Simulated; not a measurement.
**BeS (zincblende type): how the settings move a single-point run**

Aim: see which settings change the result for BeS (zincblende type), by how much, and at what cost.

Computed with an electronic-structure code (reference: DFT, r2SCAN, all-electron LAPW, scalar-relativistic, unless a step's input says otherwise).

1 further run of the same task is left out (it didn't finish).

### 1 Starting point

The structure is cubic, space group F-43m (No. 216). The conventional cell has a = 4.281 Å, b = 4.281 Å, c = 4.281 Å, α = 90.00°, β = 90.00°, γ = 90.00°. Around Be (site symmetry -43m) lie 4 S at 1.85 Å. S (site symmetry -43m) is surrounded by 4 Be at 1.85 Å.

Structure file:

```xyz
2
Lattice="0.0000 2.1406 2.1406 2.1406 0.0000 2.1406 2.1406 2.1406 0.0000" Properties=species:S:1:pos:R:3 pbc="T T T"
Be    0.0000    0.0000    0.0000
S     1.0703    1.0703    1.0703
```

### 2 The reference run

The input, input.yaml:

```yaml
crystal:
  lattice:
    - [0.0, 2.1405884134, 2.1405884134]
    - [2.1405884134, 0.0, 2.1405884134]
    - [2.1405884134, 2.1405884134, 0.0]
  atoms:
    - { symbol: Be, position: [0.0, 0.0, 0.0] }
    - { symbol: S, position: [0.25, 0.25, 0.25] }
kpoints:
  mp_grid: { grid: [15, 15, 15] }
scf:
  occupations: { method: fermi_dirac, width: 0.05 }
hamiltonian:
  xc: r2scan
  pseudopotentials: { kind: all_electron, lapw: { basis_error: 0.001 } }
output:
  forces: true
  stress: true
  eigenvalues: true
  populations: true
```

On the command line:

```sh
$ dft run input.yaml --threads 1 --pin off --max-ram 2048MiB --backend cpu --events-out ev --progress --plain --runs-dir out
```

### 3 Variant: lower_state_search light, preconditioner ldos

input.yaml, as its differences from that of step 2:

```diff
@@ -12,2 +12,4 @@
   occupations: { method: fermi_dirac, width: 0.05 }
+  lower_state_search: light
+  mixing: { preconditioner: ldos }
 hamiltonian:
```

Before running it: what results should come out? Wanted: for each run, ending; energy change; pressure; gap; force.

The runs gave:

```csv
run,ending,energy change,pressure (GPa),gap (eV),force (eV/Å),cycles,time
reference,converged,0,76.6,2.41,0.00,6,16 s
"1: lower_state_search light, preconditioner ldos",converged,0.0 meV/atom,76.6,2.41,0.00,6,16 s
```

Residual by cycle in the longest SCF loop of each run; runs are numbered as in the table. The quantity is the density residual dr2, in eV.

```csv
cycle,reference,run 1
1,1.03,1.03
2,0.179,0.0351
3,0.00219,0.00132
4,1.5e-4,2.8e-5
5,1.0e-6,2.1e-7
6,1.7e-8,6.8e-9
```

What this shows: The changed input (search for lower states and mixing) leaves the energy the same to the digits printed. The structure is not at rest: the sound run finds 77 GPa, so these are no properties of the relaxed crystal. 

These are semilocal Kohn-Sham gaps, which aren't the measured quantity. Such gaps usually fall short of the measured ones.

Timing: two timed runs behind this (inputs of 2 atoms) needed 16 s of wall time each, on one thread of Arm Neoverse V1. The hosts were shared, and the program was a development build.
